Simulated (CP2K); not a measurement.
# CH3InS (SMILES [CH2]1[S][InH]1): MP2/x2c-SVPall (DKH2, ngrids 5)

Aim: the vertical ionisation energy of CH3InS at MP2/x2c-SVPall (DKH2, ngrids 5), from 2 runs. 

Program for the calculation: CP2K 2026.2.

2 further runs of the same task are left out: 1 for a known fault of the program, 1 that didn't finish.

**1. The molecule**

CH3InS: 6 atoms, total charge 0, spin state singlet. SMILES: `[CH2]1[S][InH]1`. The shape comes from GFN2-xTB, which is rough for such elements, and wasn't checked as a minimum.

Bond lengths: C1–In3 2.170 Å, S2–In3 2.365 Å, C1–H4 1.085 Å, C1–H5 1.085 Å, In3–H6 1.756 Å. Angles: C1–In3–S2 52.0°, C1–In3–H6 157.0°, S2–In3–H6 151.0°, In3–C1–H4 122.7°, In3–C1–H5 122.8°, H4–C1–H5 112.6°. A long bond or contact: C1–S2 1.995 Å.

**2. A single-point energy at MP2/x2c-SVPall (DKH2, ngrids 5)**

mol.inp

```
&FORCE_EVAL
   METHOD QUICKSTEP
   &DFT
      BASIS_SET_FILE_NAME ./x2c_svpall.basis
      POTENTIAL_FILE_NAME POTENTIAL
      &QS
         METHOD GAPW
         EPS_DEFAULT 1.0E-10
      &END QS
      ! real-space grids
      &MGRID
         CUTOFF 320
         REL_CUTOFF 60
         NGRIDS 5
      &END MGRID
      &POISSON
         PERIODIC NONE
         POISSON_SOLVER MULTIPOLE
      &END POISSON
      ! self-consistent field
      &SCF
         SCF_GUESS ATOMIC
         EPS_SCF 1.0E-07
         MAX_SCF 80
         ADDED_MOS 5
         &DIAGONALIZATION
            ALGORITHM STANDARD
         &END DIAGONALIZATION
         &MIXING
            METHOD DIRECT_P_MIXING
            ALPHA 0.4
         &END MIXING
      &END SCF
      &XC
         &XC_FUNCTIONAL NONE
         &END XC_FUNCTIONAL
         &HF
            FRACTION 1
            &SCREENING
               EPS_SCHWARZ 1.0E-09
            &END SCREENING
            &MEMORY
               MAX_MEMORY 1050
            &END MEMORY
         &END HF
         &WF_CORRELATION
            &MP2
               METHOD DIRECT_CANONICAL
            &END MP2
            MEMORY 900
         &END WF_CORRELATION
      &END XC
      &RELATIVISTIC
         METHOD DKH
         DKH_ORDER 2
         TRANSFORMATION ATOM
         POTENTIAL FULL
      &END RELATIVISTIC
      ! extra output
      &PRINT
         &MOMENTS
            PERIODIC F
            REFERENCE COM
            MAX_MOMENT 1
         &END MOMENTS
         &MO ON
            ENERGIES T
            OCCUPATION_NUMBERS T
            NDIGITS 6
            &EACH
               QS_SCF 0
            &END EACH
            ADD_LAST NUMERIC
         &END MO
         &HIRSHFELD OFF
         &END HIRSHFELD
      &END PRINT
   &END DFT
   &SUBSYS
      ! box in angstrom
      &CELL
         ABC 9.9 10.4 10.3
         PERIODIC NONE
      &END CELL
      &COORD
         C     -0.146440    -0.792200    -0.461070
         S     -1.384720     0.754500    -0.696530
         In     0.479770     0.893910     0.752230
         H      0.295080    -1.016060    -1.426240
         H     -0.719260    -1.622620    -0.061500
         H      1.475580     1.782470     1.893110
      &END COORD
      &TOPOLOGY
         &CENTER_COORDINATES
         &END CENTER_COORDINATES
      &END TOPOLOGY
      &KIND C
         BASIS_SET x2c-SVPall
         POTENTIAL ALL
      &END KIND
      &KIND S
         BASIS_SET x2c-SVPall
         POTENTIAL ALL
      &END KIND
      &KIND In
         BASIS_SET x2c-SVPall
         POTENTIAL ALL
         &POTENTIAL
            10 19 20
            0.50000000 0
         &END POTENTIAL
      &END KIND
      &KIND H
         BASIS_SET x2c-SVPall
         POTENTIAL ALL
      &END KIND
   &END SUBSYS
&END FORCE_EVAL

&GLOBAL
   PROJECT mol
   RUN_TYPE ENERGY
   PRINT_LEVEL MEDIUM
&END GLOBAL
```

Command:

```bash
$ OMP_NUM_THREADS=1 cp2k.psmp -i mol.inp > mol.out 2>&1
```

Standard output:

```text
CP2K| version string:                                       CP2K version 2026.2
[...]
 GLOBAL| Method name                                                        CP2K
[...]
 GLOBAL| Run type                                                         ENERGY
[...]
 DFT| Spin restricted Kohn-Sham (RKS) calculation                            RKS
 DFT| Multiplicity                                                             1
[...]
 DFT| Charge                                                                   0
[...]
 QS| Method:                                                                GAPW
[...]
 QS| Density cutoff [a.u.]:                                                160.0
[...]
 QS| Relative density cutoff [a.u.]:                                        30.0
[...]
                             - Atoms:                                          6
[...]
                             - Spherical basis functions:                     83
[...]
 Number of electrons:                                                         74
[...]
     1 P_Mix/Diag. 0.40E+00  117.7     0.73640799     -6367.3659497544 -6.37E+03
[...]
    18 DIIS/Diag.  0.12E-06    0.4     0.00000009     -6367.2577247478  3.64E-12
  *** SCF run converged in    18 steps ***
[...]
  Overlap energy of the core charge distribution:               0.00000201588365
  Self energy of the core charge distribution:              -1559.90685072266251
  Core Hamiltonian energy:                                  -5397.14454834790195
  Hartree energy:                                             394.08584475432264
  Exchange-correlation energy:                                  0.00000000000000
  Hartree-Fock Exchange energy:                              -190.07174118531282
[...]
                     Mulliken Population Analysis
 #  Atom  Element  Kind  Atomic population                           Net charge
       1     C        1          6.396705                             -0.396705
       2     S        2         16.407761                             -0.407761
       3     In       3         48.309209                              0.690791
       4     H        4          0.897026                              0.102974
       5     H        4          0.895999                              0.104001
       6     H        4          1.093299                             -0.093299
 # Total charge                             74.000000                  0.000000
[...]
  Dipole moment [Debye]
    X=  0.2939393E+01 Y=  0.1211183E+00 Z=  0.2228003E+01  Total=      3.6903526
[...]
 ENERGY| Total FORCE_EVAL ( QS ) energy [hartree]          -6367.634874202431092
[...]
```

Wall time 3.7 min (1 thread of Arm Neoverse V1, shared host); peak memory 0.77 GiB.

**3. The doublet cation at the same level**

qs.inp

```
&GLOBAL
   PROJECT qs
   RUN_TYPE ENERGY
   PRINT_LEVEL MEDIUM
&END

&FORCE_EVAL
   METHOD Quickstep
   &DFT
      BASIS_SET_FILE_NAME ./x2c_svpall.basis
      POTENTIAL_FILE_NAME POTENTIAL
      CHARGE 1
      MULTIPLICITY 2
      UNRESTRICTED_KOHN_SHAM T
      # Quickstep
      &QS
         METHOD GAPW
         EPS_DEFAULT 1.0E-10
      &END
      # plane-wave cutoff in Ry
      &MGRID
         CUTOFF 320
         REL_CUTOFF 60
         NGRIDS 5
      &END
      # no periodic images
      &POISSON
         PERIODIC NONE
         POISSON_SOLVER MULTIPOLE
      &END
      &SCF
         SCF_GUESS ATOMIC
         EPS_SCF 1.0E-07
         MAX_SCF 80
         ADDED_MOS 5
         &DIAGONALIZATION
            ALGORITHM STANDARD
         &END
         &MIXING
            METHOD DIRECT_P_MIXING
            ALPHA 0.4
         &END
      &END
      # functional
      &XC
         &XC_FUNCTIONAL NONE
         &END
         # exact exchange
         &HF
            FRACTION 1
            &SCREENING
               EPS_SCHWARZ 1.0E-09
            &END
            &MEMORY
               MAX_MEMORY 1050
            &END
         &END
         &WF_CORRELATION
            &MP2
               METHOD DIRECT_CANONICAL
            &END
            MEMORY 900
         &END
      &END
      &RELATIVISTIC
         METHOD DKH
         DKH_ORDER 2
         TRANSFORMATION ATOM
         POTENTIAL FULL
      &END
      # extra output
      &PRINT
         &MOMENTS
            PERIODIC F
            REFERENCE COM
            MAX_MOMENT 1
         &END
         &MO ON
            ENERGIES T
            OCCUPATION_NUMBERS T
            NDIGITS 6
            &EACH
               QS_SCF 0
            &END
            ADD_LAST NUMERIC
         &END
         &HIRSHFELD OFF
         &END
      &END
   &END
   &SUBSYS
      &CELL
         ABC 9.9 10.4 10.3
         PERIODIC NONE
      &END
      &COORD
         C     -0.146440    -0.792200    -0.461070
         S     -1.384720     0.754500    -0.696530
         In     0.479770     0.893910     0.752230
         H      0.295080    -1.016060    -1.426240
         H     -0.719260    -1.622620    -0.061500
         H      1.475580     1.782470     1.893110
      &END
      &TOPOLOGY
         &CENTER_COORDINATES
         &END
      &END
      &KIND C
         BASIS_SET x2c-SVPall
         POTENTIAL ALL
      &END
      &KIND S
         BASIS_SET x2c-SVPall
         POTENTIAL ALL
      &END
      &KIND In
         BASIS_SET x2c-SVPall
         POTENTIAL ALL
         &POTENTIAL
            10 19 20
            0.50000000 0
         &END
      &END
      &KIND H
         BASIS_SET x2c-SVPall
         POTENTIAL ALL
      &END
   &END
&END
```

Command:

```bash
$ OMP_NUM_THREADS=1 cp2k.psmp -i qs.inp > qs.out 2>&1
```

Standard output:

```text
CP2K| version string:                                       CP2K version 2026.2
[...]
 GLOBAL| Method name                                                        CP2K
[...]
 GLOBAL| Run type                                                         ENERGY
[...]
 DFT| Spin unrestricted (spin-polarized) Kohn-Sham calculation               UKS
 DFT| Multiplicity                                                             2
[...]
 DFT| Charge                                                                   1
[...]
 QS| Method:                                                                GAPW
[...]
 QS| Density cutoff [a.u.]:                                                160.0
[...]
 QS| Relative density cutoff [a.u.]:                                        30.0
[...]
                             - Atoms:                                          6
[...]
                             - Spherical basis functions:                     83
[...]
 Number of electrons:                                                         37
[...]
     1 P_Mix/Diag. 0.40E+00  117.7     0.46314091     -6312.8348149361 -6.31E+03
[...]
    42 DIIS/Diag.  0.20E-06    0.7     0.00000006     -6366.9840540388 -8.19E-12
  *** SCF run converged in    42 steps ***
[...]
  Overlap energy of the core charge distribution:               0.00000201588365
  Self energy of the core charge distribution:              -1559.90685072266251
  Core Hamiltonian energy:                                  -5397.35578698368226
  Hartree energy:                                             394.34045911959026
  Exchange-correlation energy:                                  0.00000000000000
  Hartree-Fock Exchange energy:                              -189.83816273530095
[...]
  Ideal and single determinant S**2 :                    0.750000       0.808499
[...]
                     Mulliken Population Analysis
 #  Atom  Element  Kind  Atomic population (alpha,beta) Net charge  Spin moment
       1     C        1         3.468915     2.822503    -0.291418     0.646413
       2     S        2         8.259780     7.814009    -0.073789     0.445771
       3     In       3        24.055837    23.986781     0.957383     0.069056
       4     H        4         0.390642     0.418239     0.191119    -0.027597
       5     H        4         0.390294     0.418241     0.191466    -0.027947
       6     H        4         0.434533     0.540229     0.025239    -0.105696
 # Total charge and spin       37.000000    36.000000     1.000000     1.000000
[...]
  Dipole moment [Debye]
    X=  0.1500587E+01 Y= -0.1723157E+01 Z=  0.3440558E+00  Total=      2.3107157
[...]
 ENERGY| Total FORCE_EVAL ( QS ) energy [hartree]          -6367.330019311177239
[...]
```

It took 7.2 min on 1 thread of Arm Neoverse V1, shared host; peak memory 0.8 GiB.

**4. Outcome**

At MP2/x2c-SVPall (DKH2, ngrids 5):

```
                                                                  quantity           value
                                              singlet CH3InS: total energy  -6367.63487 Eh
   singlet CH3InS: dipole moment (of the density that the program reports)          3.69 D
                       singlet CH3InS: HOMO energy (Hartree–Fock orbitals)        -8.52 eV
                       singlet CH3InS: LUMO energy (Hartree–Fock orbitals)         1.09 eV
                     singlet CH3InS: HOMO–LUMO gap (Hartree–Fock orbitals)         9.60 eV
                                        singlet CH3InS: correlation energy      -377.1 mEh
                                              doublet cation: total energy  -6367.33002 Eh
doublet cation: HOMO energy (Hartree–Fock orbitals) (highest over α and β)       -15.45 eV
 doublet cation: LUMO energy (Hartree–Fock orbitals) (lowest over α and β)        -6.60 eV
                                        doublet cation: correlation energy      -346.0 mEh
                         doublet cation: ⟨S²⟩ of the reference determinant           0.808
                        vertical ionisation energy (to the doublet cation)        8.296 eV
```

**Reading.** Removing an electron at fixed nuclei costs 8.30 eV (191 kcal/mol).
